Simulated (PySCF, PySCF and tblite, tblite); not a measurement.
# C6H10FN: a scan of pyramidal angle, part 4 of 4

PySCF and tblite. Atoms count from 0. Earlier steps stand in the parts before.

### 16 Couplings, coordinate held at 53.1: B3LYP/pcJ-1+6-31G*

Job settings and geometry (Å):

```
{"job": {"kind": "j", "xc": "B3LYP", "basis": {"default": "6-31G*", "H": "pcJ-1", "F": "pcJ-1", "N": "pcJ-1"}, "nuclei": ["H", "F", "N"], "every": 2, "pop": false}, "charge": 0, "multiplicity": 1}
C      3.038785     0.458842    -0.550820
C      1.594131     0.412906    -0.181594
C      0.607902     0.663594    -1.029253
N     -0.770606     0.699266    -0.695686
C     -1.517767    -0.288942    -1.471655
C     -1.212457    -0.540196    -0.062928
C     -2.292992    -0.398731     0.980078
F     -3.052907    -1.544777     1.039772
H      3.497680    -0.520276    -0.412031
H      3.165761     0.761785    -1.587094
H      3.568246     1.164042     0.088854
H      1.374808     0.153503     0.845674
H      0.812363     0.961400    -2.050280
H     -0.991337    -0.849862    -2.233802
H     -2.522281     0.006264    -1.746058
H     -0.458081    -1.286161     0.171416
H     -2.966253     0.425979     0.728630
H     -1.869799    -0.250772     1.978943
```

What it wrote:

```text
coarse grid: 14864 points
cycle   1  E = -389.1529787428  dE =  1.044e+00  |g| = 5.909e-01  |ddm| = 3.571e+00
cycle   2  E = -389.1150769134  dE =  3.790e-02  |g| = 7.853e-01  |ddm| = 1.013e+00
cycle   3  E = -389.2220362018  dE = -1.070e-01  |g| = 1.040e-01  |ddm| = 5.780e-01
cycle   4  E = -389.2238314523  dE = -1.795e-03  |g| = 4.977e-02  |ddm| = 1.306e-01
cycle   5  E = -389.2243795508  dE = -5.481e-04  |g| = 1.700e-02  |ddm| = 5.220e-02
cycle   6  E = -389.2244377660  dE = -5.822e-05  |g| = 4.893e-03  |ddm| = 1.588e-02
cycle   7  E = -389.2244430256  dE = -5.260e-06  |g| = 5.878e-04  |ddm| = 4.270e-03
final grid: 143568 points
cycle   8  E = -389.1941264046  dE = -8.873e-05  |g| = 8.381e-03  |ddm| = 2.863e-02
cycle   9  E = -389.1941186861  dE =  7.718e-06  |g| = 1.074e-02  |ddm| = 1.550e-02
cycle  10  E = -389.1941427206  dE = -2.403e-05  |g| = 1.366e-03  |ddm| = 8.466e-03
cycle  11  E = -389.1941430098  dE = -2.892e-07  |g| = 2.975e-04  |ddm| = 1.070e-03
cycle  12  E = -389.1941430246  dE = -1.482e-08  |g| = 9.063e-05  |ddm| = 2.523e-04
cycle  13  E = -389.1941430262  dE = -1.548e-09  |g| = 3.460e-05  |ddm| = 9.522e-05
cycle  14  E = -389.1941430264  dE = -2.453e-10  |g| = 9.644e-06  |ddm| = 3.318e-05
converged SCF energy = -389.1941430264

Indirect spin-spin couplings (Hz)
  i      j    bonds     total        FC       PSO       DSO        SD
  3 N    7 F    3     -1.768    -2.857     1.149     0.114    -0.173
  3 N    8 H    4     -2.943    -2.953    -0.066     0.100    -0.024
  3 N   10 H    4     -0.853    -0.891    -0.047     0.085    -0.000
  3 N   11 H    3     -1.562    -1.715     0.131    -0.038     0.059
  3 N   12 H    2     -6.866    -7.059     0.125     0.047     0.020
  3 N   13 H    2      0.348     0.475    -0.306     0.124     0.055
  3 N   14 H    2     -7.029    -6.907    -0.258     0.071     0.065
  3 N   15 H    2      0.205     0.333    -0.259     0.095     0.037
  3 N   16 H    3     -1.066    -0.993    -0.003    -0.102     0.032
  3 N   17 H    3      0.329     0.285     0.039     0.024    -0.019
  7 F   12 H    5      3.918     3.947     0.921    -1.031     0.081
  7 F   13 H    4      1.676     1.822     0.834    -0.816    -0.164
  7 F   14 H    4      0.377    -0.253     0.920     0.022    -0.312
  7 F   15 H    3      1.389     0.142     1.744    -0.253    -0.245
  7 F   16 H    2     52.388    46.724    10.297    -1.160    -3.473
  7 F   17 H    2     55.282    49.796    10.285    -1.198    -3.600
  8 H    9 H    2    -13.749   -13.192     2.204    -2.761         -
  8 H   10 H    2    -18.802   -18.333     2.266    -2.736         -
  8 H   11 H    3      4.235     4.429     0.511    -0.705         -
  8 H   12 H    4     -3.234    -2.815     0.678    -1.096         -
  8 H   13 H    6     -0.296    -0.227     0.062    -0.131         -
  8 H   14 H    6     -0.564    -0.303     0.655    -0.917         -
  9 H   10 H    2    -13.815   -13.248     2.209    -2.776         -
  9 H   11 H    3     12.283    13.299     1.869    -2.885         -
  9 H   14 H    6     -0.246    -0.043     0.556    -0.759         -
  9 H   16 H    7     -0.176     0.000     0.487    -0.663         -
  9 H   17 H    7     -0.171     0.003     0.407    -0.581         -
 10 H   11 H    3      4.687     4.842     0.455    -0.609         -
 10 H   12 H    4     -3.179    -2.748     0.701    -1.132         -
 10 H   13 H    6     -0.444    -0.196     0.567    -0.814         -
 10 H   14 H    6     -0.558    -0.292     0.711    -0.978         -
 10 H   15 H    6     -0.318    -0.154     0.361    -0.525         -
 11 H   12 H    3     12.434    13.974     1.599    -3.139         -
 11 H   14 H    5      0.183     0.523     1.064    -1.405         -
 11 H   15 H    5      0.563    -0.119    -1.614     2.296         -
 11 H   17 H    6      0.274    -0.048    -0.923     1.245         -
 12 H   14 H    4     -0.176     0.071     0.764    -1.011         -
 12 H   15 H    4     -1.064    -0.667     0.876    -1.273         -
 12 H   17 H    5     -0.336    -0.014     0.924    -1.246         -
 13 H   14 H    2     -1.149    -0.434     1.997    -2.712         -
 13 H   15 H    3      6.855     6.870    -0.038     0.022         -
 13 H   16 H    4     -0.747    -0.256     1.152    -1.643         -
 13 H   17 H    4      0.551     1.094     1.311    -1.854         -
 14 H   15 H    3      2.590     3.460     1.841    -2.710         -
 14 H   16 H    4      0.170    -0.255    -1.167     1.592         -
 14 H   17 H    4     -0.945    -0.405     1.097    -1.637         -
 15 H   16 H    3      9.973    10.919     1.736    -2.682         -
 15 H   17 H    3      4.244     4.278    -0.013    -0.022         -
 16 H   17 H    2    -10.202    -9.556     1.449    -2.095         -
```

It took 48 s on 1 thread of Intel Xeon 6975P-C, shared host; peak memory 1.1 GiB.

This run: HOMO -6.03 eV, LUMO 0.64 eV; dipole 1.62 D.

### 17 Couplings, coordinate held at -33.4: B3LYP/pcJ-1+6-31G*

Job settings and geometry (Å):

```
{"job": {"kind": "j", "xc": "B3LYP", "basis": {"default": "6-31G*", "H": "pcJ-1", "F": "pcJ-1", "N": "pcJ-1"}, "nuclei": ["H", "F", "N"], "every": 2, "pop": false}, "charge": 0, "multiplicity": 1}
C      2.846889     0.938670    -0.228361
C      1.551465     0.198438    -0.177306
C      0.686108     0.154656    -1.186608
N     -0.446661    -0.616321    -1.220678
C     -1.793692    -0.455900    -1.631489
C     -1.432585    -1.027488    -0.291247
C     -1.696587    -0.202106     0.948472
F     -3.004816    -0.349588     1.347410
H      3.686552     0.250640    -0.125243
H      2.949112     1.472183    -1.170002
H      2.910034     1.656450     0.589786
H      1.345366    -0.348456     0.732075
H      0.871257     0.684486    -2.112846
H     -2.134446    -1.116701    -2.419436
H     -2.233796     0.537627    -1.658076
H     -1.526201    -2.099476    -0.139048
H     -1.536930     0.863600     0.753146
H     -1.074401    -0.526886     1.789068
```

What it wrote:

```text
coarse grid: 14864 points
cycle   1  E = -389.1424778645  dE =  1.120e+00  |g| = 6.045e-01  |ddm| = 3.618e+00
cycle   2  E = -389.0905106171  dE =  5.197e-02  |g| = 8.287e-01  |ddm| = 1.115e+00
cycle   3  E = -389.2162185187  dE = -1.257e-01  |g| = 1.106e-01  |ddm| = 6.582e-01
cycle   4  E = -389.2183540165  dE = -2.135e-03  |g| = 5.720e-02  |ddm| = 1.489e-01
cycle   5  E = -389.2190697312  dE = -7.157e-04  |g| = 1.909e-02  |ddm| = 5.903e-02
cycle   6  E = -389.2191435299  dE = -7.380e-05  |g| = 3.989e-03  |ddm| = 1.641e-02
cycle   7  E = -389.2191468538  dE = -3.324e-06  |g| = 8.034e-04  |ddm| = 3.992e-03
final grid: 143568 points
cycle   8  E = -389.1879724657  dE = -8.590e-05  |g| = 8.302e-03  |ddm| = 2.607e-02
cycle   9  E = -389.1879631954  dE =  9.270e-06  |g| = 1.108e-02  |ddm| = 1.572e-02
cycle  10  E = -389.1879880339  dE = -2.484e-05  |g| = 1.362e-03  |ddm| = 8.753e-03
cycle  11  E = -389.1879883428  dE = -3.089e-07  |g| = 3.185e-04  |ddm| = 1.102e-03
cycle  12  E = -389.1879883555  dE = -1.264e-08  |g| = 1.896e-04  |ddm| = 3.745e-04
cycle  13  E = -389.1879883643  dE = -8.809e-09  |g| = 2.718e-05  |ddm| = 1.870e-04
cycle  14  E = -389.1879883644  dE = -1.585e-10  |g| = 7.620e-06  |ddm| = 2.975e-05
converged SCF energy = -389.1879883644

Indirect spin-spin couplings (Hz)
  i      j    bonds     total        FC       PSO       DSO        SD
  3 N    7 F    3      2.677     1.692     1.654     0.119    -0.788
  3 N    8 H    4     -0.792    -0.844    -0.039     0.076     0.014
  3 N    9 H    4      0.188     0.113     0.013     0.065    -0.003
  3 N   10 H    4     -2.832    -2.852    -0.059     0.092    -0.013
  3 N   11 H    3     -2.607    -2.767     0.167    -0.059     0.052
  3 N   12 H    2     -6.566    -6.865     0.244     0.029     0.026
  3 N   13 H    2     -5.228    -5.159    -0.210     0.083     0.060
  3 N   14 H    2      1.151     1.240    -0.211     0.110     0.012
  3 N   15 H    2     -4.481    -4.386    -0.216     0.058     0.063
  3 N   16 H    3     -0.491    -0.507     0.011    -0.057     0.063
  3 N   17 H    3      0.036     0.026    -0.014     0.043    -0.019
  7 F    8 H    7      0.260     0.387     0.475    -0.614     0.012
  7 F   10 H    7      0.249     0.298     0.334    -0.396     0.013
  7 F   11 H    6      0.465     0.577     0.119    -0.361     0.130
  7 F   12 H    5      3.180     3.318     0.858    -1.022     0.025
  7 F   13 H    4      3.843     4.023     0.848    -0.828    -0.198
  7 F   15 H    3     -0.019    -1.317     1.828    -0.295    -0.235
  7 F   16 H    2     52.564    46.619    10.431    -1.070    -3.417
  7 F   17 H    2     55.475    49.795    10.412    -1.150    -3.583
  8 H    9 H    2    -14.023   -13.473     2.195    -2.745         -
  8 H   10 H    2    -18.134   -17.673     2.254    -2.714         -
  8 H   11 H    3      4.333     4.524     0.513    -0.704         -
  8 H   12 H    4     -3.189    -2.781     0.661    -1.069         -
  8 H   13 H    6      0.669     0.880     0.570    -0.782         -
  8 H   14 H    6      0.667     0.906     0.591    -0.830         -
  8 H   15 H    6      1.236     1.398     0.376    -0.538         -
  8 H   16 H    7     -0.189    -0.026     0.360    -0.523         -
  9 H   10 H    2    -13.650   -13.091     2.195    -2.753         -
  9 H   11 H    3     11.985    12.985     1.869    -2.870         -
  9 H   13 H    6     -0.153     0.012     0.479    -0.644         -
  9 H   15 H    6     -0.206     0.044     0.643    -0.892         -
  9 H   17 H    7     -0.172     0.007     0.374    -0.552         -
 10 H   11 H    3      4.464     4.624     0.463    -0.624         -
 10 H   12 H    4     -2.752    -2.316     0.723    -1.160         -
 10 H   13 H    6      0.159     0.408     0.663    -0.912         -
 10 H   14 H    6      0.298     0.443     0.310    -0.455         -
 10 H   15 H    6      0.815     1.037     0.543    -0.766         -
 11 H   12 H    3     12.645    14.143     1.627    -3.125         -
 11 H   13 H    5     -0.569    -0.279     0.965    -1.255         -
 11 H   14 H    5     -0.668    -0.408     0.676    -0.936         -
 11 H   15 H    5     -0.660    -0.713    -0.204     0.258         -
 11 H   16 H    6      0.349     0.099    -0.644     0.894         -
 11 H   17 H    6      0.789     0.109    -1.717     2.397         -
 12 H   15 H    4     -0.180     0.223     1.480    -1.883         -
 12 H   17 H    5     -0.312     0.062     0.839    -1.214         -
 13 H   14 H    2      1.813     2.555     2.022    -2.764         -
 13 H   15 H    3      3.028     3.100     0.171    -0.244         -
 13 H   16 H    4     -0.605    -0.137     1.137    -1.605         -
 13 H   17 H    4      0.713     1.246     1.322    -1.856         -
 14 H   15 H    3      0.286     1.108     1.856    -2.678         -
 14 H   16 H    4      0.233    -0.232    -1.295     1.760         -
 14 H   17 H    4     -0.807    -0.276     1.040    -1.571         -
 15 H   16 H    3     10.024    10.975     1.757    -2.708         -
 15 H   17 H    3      3.469     3.552     0.058    -0.142         -
 16 H   17 H    2    -10.417    -9.830     1.336    -1.923         -
```

Run time: 45 s. Hardware: 1 thread of Intel Xeon 6975P-C, shared host; peak memory 1.1 GiB.

In short: HOMO -5.27 eV, LUMO 0.93 eV; dipole 1.05 D.

### 18 Couplings, coordinate held at 33.5: B3LYP/pcJ-1+6-31G*

Job settings and geometry (Å):

```
{"job": {"kind": "j", "xc": "B3LYP", "basis": {"default": "6-31G*", "H": "pcJ-1", "F": "pcJ-1", "N": "pcJ-1"}, "nuclei": ["H", "F", "N"], "every": 2, "pop": false}, "charge": 0, "multiplicity": 1}
C      3.103123     0.685050    -0.432840
C      1.687090     0.260122    -0.223612
C      0.706314     0.487628    -1.092049
N     -0.619116     0.219512    -0.862364
C     -1.689649    -0.394334    -1.559402
C     -1.345477    -0.759500    -0.144970
C     -2.192559    -0.278022     1.008746
F     -3.211859    -1.168510     1.251074
H      3.771249    -0.175650    -0.384584
H      3.223966     1.166750    -1.400176
H      3.412220     1.384590     0.345002
H      1.466813    -0.234579     0.712330
H      0.885411     0.979894    -2.039185
H     -1.477964    -1.121402    -2.338807
H     -2.552312     0.231344    -1.754165
H     -0.894962    -1.738264     0.021566
H     -2.652442     0.688151     0.782486
H     -1.607643    -0.209969     1.932439
```

What it wrote:

```text
coarse grid: 14864 points
cycle   1  E = -389.1462319385  dE =  1.115e+00  |g| = 6.003e-01  |ddm| = 3.620e+00
cycle   2  E = -389.0953886608  dE =  5.084e-02  |g| = 8.210e-01  |ddm| = 1.116e+00
cycle   3  E = -389.2190370925  dE = -1.236e-01  |g| = 1.109e-01  |ddm| = 6.665e-01
cycle   4  E = -389.2211942793  dE = -2.157e-03  |g| = 5.704e-02  |ddm| = 1.511e-01
cycle   5  E = -389.2219106020  dE = -7.163e-04  |g| = 1.899e-02  |ddm| = 5.912e-02
cycle   6  E = -389.2219833515  dE = -7.275e-05  |g| = 3.794e-03  |ddm| = 1.651e-02
cycle   7  E = -389.2219862944  dE = -2.943e-06  |g| = 8.075e-04  |ddm| = 3.566e-03
final grid: 143568 points
cycle   8  E = -389.1911856056  dE = -8.525e-05  |g| = 8.300e-03  |ddm| = 2.750e-02
cycle   9  E = -389.1911769795  dE =  8.626e-06  |g| = 1.087e-02  |ddm| = 1.579e-02
cycle  10  E = -389.1912014944  dE = -2.451e-05  |g| = 1.380e-03  |ddm| = 8.814e-03
cycle  11  E = -389.1912018127  dE = -3.183e-07  |g| = 2.675e-04  |ddm| = 1.084e-03
cycle  12  E = -389.1912018233  dE = -1.059e-08  |g| = 1.207e-04  |ddm| = 2.635e-04
cycle  13  E = -389.1912018266  dE = -3.329e-09  |g| = 3.552e-05  |ddm| = 1.329e-04
cycle  14  E = -389.1912018269  dE = -2.955e-10  |g| = 8.113e-06  |ddm| = 3.705e-05
converged SCF energy = -389.1912018269

Indirect spin-spin couplings (Hz)
  i      j    bonds     total        FC       PSO       DSO        SD
  3 N    7 F    3     -6.690    -7.756     1.210     0.113    -0.257
  3 N    8 H    4     -2.556    -2.573    -0.058     0.091    -0.015
  3 N    9 H    4      0.195     0.125     0.009     0.065    -0.004
  3 N   10 H    4     -0.602    -0.652    -0.040     0.076     0.014
  3 N   11 H    3     -2.895    -3.045     0.153    -0.058     0.054
  3 N   12 H    2     -7.139    -7.432     0.243     0.030     0.020
  3 N   13 H    2      1.336     1.434    -0.229     0.117     0.013
  3 N   14 H    2     -4.854    -4.783    -0.204     0.074     0.059
  3 N   15 H    2      0.891     0.994    -0.207     0.090     0.014
  3 N   16 H    3     -0.403    -0.358     0.022    -0.088     0.021
  3 N   17 H    3      0.284     0.247     0.039     0.013    -0.016
  7 F    8 H    7     -0.153    -0.087     0.406    -0.470    -0.003
  7 F   11 H    6      0.270     0.231     0.324    -0.245    -0.040
  7 F   12 H    5      3.610     3.622     0.935    -1.042     0.095
  7 F   13 H    4      2.279     2.383     0.874    -0.812    -0.167
  7 F   14 H    4      0.340    -0.120     0.917    -0.137    -0.321
  7 F   15 H    3      2.206     0.989     1.682    -0.148    -0.316
  7 F   16 H    2     52.432    46.757    10.312    -1.166    -3.471
  7 F   17 H    2     54.355    48.940    10.204    -1.203    -3.586
  8 H    9 H    2    -13.755   -13.194     2.205    -2.766         -
  8 H   10 H    2    -18.225   -17.759     2.265    -2.730         -
  8 H   11 H    3      4.302     4.484     0.506    -0.688         -
  8 H   12 H    4     -2.815    -2.382     0.720    -1.154         -
  8 H   13 H    6      0.306     0.439     0.282    -0.415         -
  8 H   15 H    6      0.280     0.325     0.026    -0.070         -
  8 H   16 H    7     -0.163     0.017     0.457    -0.637         -
  9 H   10 H    2    -13.925   -13.373     2.200    -2.752         -
  9 H   11 H    3     12.126    13.137     1.886    -2.897         -
  9 H   14 H    6     -0.164    -0.002     0.475    -0.638         -
 10 H   11 H    3      4.533     4.722     0.516    -0.705         -
 10 H   12 H    4     -3.158    -2.737     0.692    -1.113         -
 10 H   13 H    6      0.595     0.833     0.591    -0.829         -
 10 H   14 H    6      0.532     0.746     0.580    -0.795         -
 10 H   15 H    6      0.615     0.784     0.390    -0.559         -
 11 H   12 H    3     12.474    13.989     1.647    -3.162         -
 11 H   13 H    5     -0.606    -0.382     0.608    -0.833         -
 11 H   14 H    5     -0.466    -0.174     0.982    -1.274         -
 11 H   17 H    6      0.391    -0.006    -1.093     1.489         -
 12 H   15 H    4     -1.065    -0.663     1.121    -1.523         -
 12 H   17 H    5     -0.190     0.104     0.811    -1.105         -
 13 H   14 H    2      2.037     2.785     2.038    -2.786         -
 13 H   15 H    3      4.423     4.459    -0.028    -0.008         -
 13 H   16 H    4     -0.694    -0.234     1.130    -1.590         -
 13 H   17 H    4      0.205     0.731     1.311    -1.837         -
 14 H   15 H    3      0.644     1.459     1.860    -2.674         -
 14 H   16 H    4      0.212    -0.210    -1.164     1.587         -
 14 H   17 H    4     -1.070    -0.559     1.048    -1.559         -
 15 H   16 H    3      9.079    10.022     1.792    -2.735         -
 15 H   17 H    3      2.986     3.086     0.142    -0.241         -
 16 H   17 H    2    -10.365    -9.730     1.436    -2.071         -
```

Run time: 48 s. Hardware: 1 thread of Intel Xeon 6975P-C, shared host; peak memory 1.1 GiB.

In short: HOMO -5.34 eV, LUMO 0.89 eV; dipole 1.34 D.

### 19 The scan in numbers

Job settings and geometry (Å):

```
{"job": {"smiles": "C/C=C/N1CC1CF", "charge": 0, "mult": 1, "motion": "pyramidal angle", "what": "nitrogen in a small ring", "atoms": [3], "drives": [{"terms": [["t", [5, 2, 4, 3], 0.3333333333333333], ["t", [2, 4, 5, 3], 0.3333333333333333], ["t", [4, 5, 2, 3], 0.3333333333333333]], "values": [-1.3, -1, -0.7, -0.35, 0, 0.35, 0.7, 1, 1.3], "scaled": true}], "study": "scan", "seed": 481, "jobs": [{"kind": "nmr", "xc": "PBE0", "basis": "pcSseg-1", "every": 1}, {"kind": "j", "xc": "B3LYP", "basis": {"default": "6-31G*", "H": "pcJ-1", "F": "pcJ-1", "N": "pcJ-1"}, "nuclei": ["H", "F", "N"], "every": 2}], "xc": "PBE0", "basis": "pcSseg-1", "kind": "scan"}, "charge": 0, "multiplicity": 1}
C      3.080788     0.563941    -0.498887
C      1.636356     0.323354    -0.211834
C      0.654481     0.598213    -1.061074
N     -0.702744     0.485983    -0.773201
C     -1.604683    -0.353620    -1.513197
C     -1.272265    -0.640803    -0.093008
C     -2.260884    -0.333938     1.003255
F     -3.150715    -1.373156     1.147984
H      3.644781    -0.365361    -0.415969
H      3.215599     0.967394    -1.499338
H      3.498876     1.267524     0.221242
H      1.405280    -0.082523     0.763957
H      0.852706     1.021301    -2.037756
H     -1.206498    -1.012241    -2.277323
H     -2.560907     0.091980    -1.753589
H     -0.635362    -1.500804     0.105548
H     -2.842144     0.560716     0.762762
H     -1.761425    -0.211642     1.970061
```

What it wrote:

```text
coordinate    xTB      DFT (kcal/mol)
   -52.90    4.544    5.723
   -45.40    0.781    2.806
   -33.40    2.694    5.608
   -16.70    5.979    9.287
     0.00    7.029   10.180
    16.80    5.927    8.537
    33.50    2.465    3.951
    45.70    0.000    0.000
    53.10    3.235    2.292
```

Shieldings (ppm) of atoms that vary much, hydrogens weighed ten times:

```tsv
coordinate (°)	DFT energy (kcal/mol)	C1	C2	N3	C5	C4
-52.9	5.72	65.0	36.7	209.9	145.0	146.7
-45.4	2.81	75.6	44.2	198.0	148.7	154.6
-33.4	5.61	85.1	50.6	195.2	151.7	156.9
-16.7	9.29	91.0	54.7	196.9	153.1	157.5
0.0	10.18	92.2	55.8	197.9	153.4	157.7
16.8	8.54	89.7	54.4	197.4	153.5	157.6
33.5	3.95	82.7	49.4	196.3	152.0	156.9
45.7	0.00	74.0	41.2	197.9	147.1	155.1
53.1	2.29	67.4	32.4	204.2	139.2	152.1
```

Couplings (Hz) that vary most among those listed at every point:

```tsv
coordinate (°)	N3–F7	F7–H15	N3–H13	N3–H14	N3–H15	H13–H14
-52.9	3.4	8.3	-6.9	0.3	-6.8	-1.6
-33.4	2.7	0.0	-5.2	1.2	-4.5	1.8
0.0	-4.0	0.9	-0.4	-0.3	-0.3	3.0
33.5	-6.7	2.2	1.3	-4.9	0.9	2.0
53.1	-1.8	1.4	0.3	-7.0	0.2	-1.1
```

### 20 Outcome

What follows sums up all 4 parts.

| quantity | value |
| --- | --- |
| energy range along the scan | DFT 10.18, xTB 7.03 kcal/mol |
| range of σ(C1) | 65.0 to 92.2 ppm |

In words: The coupling N3–F7 swings from -6.7 to 3.4 Hz along the coordinate. The DFT energy changes by 10.18 kcal/mol over the points computed, against kT of 0.59 kcal/mol at 298 K.
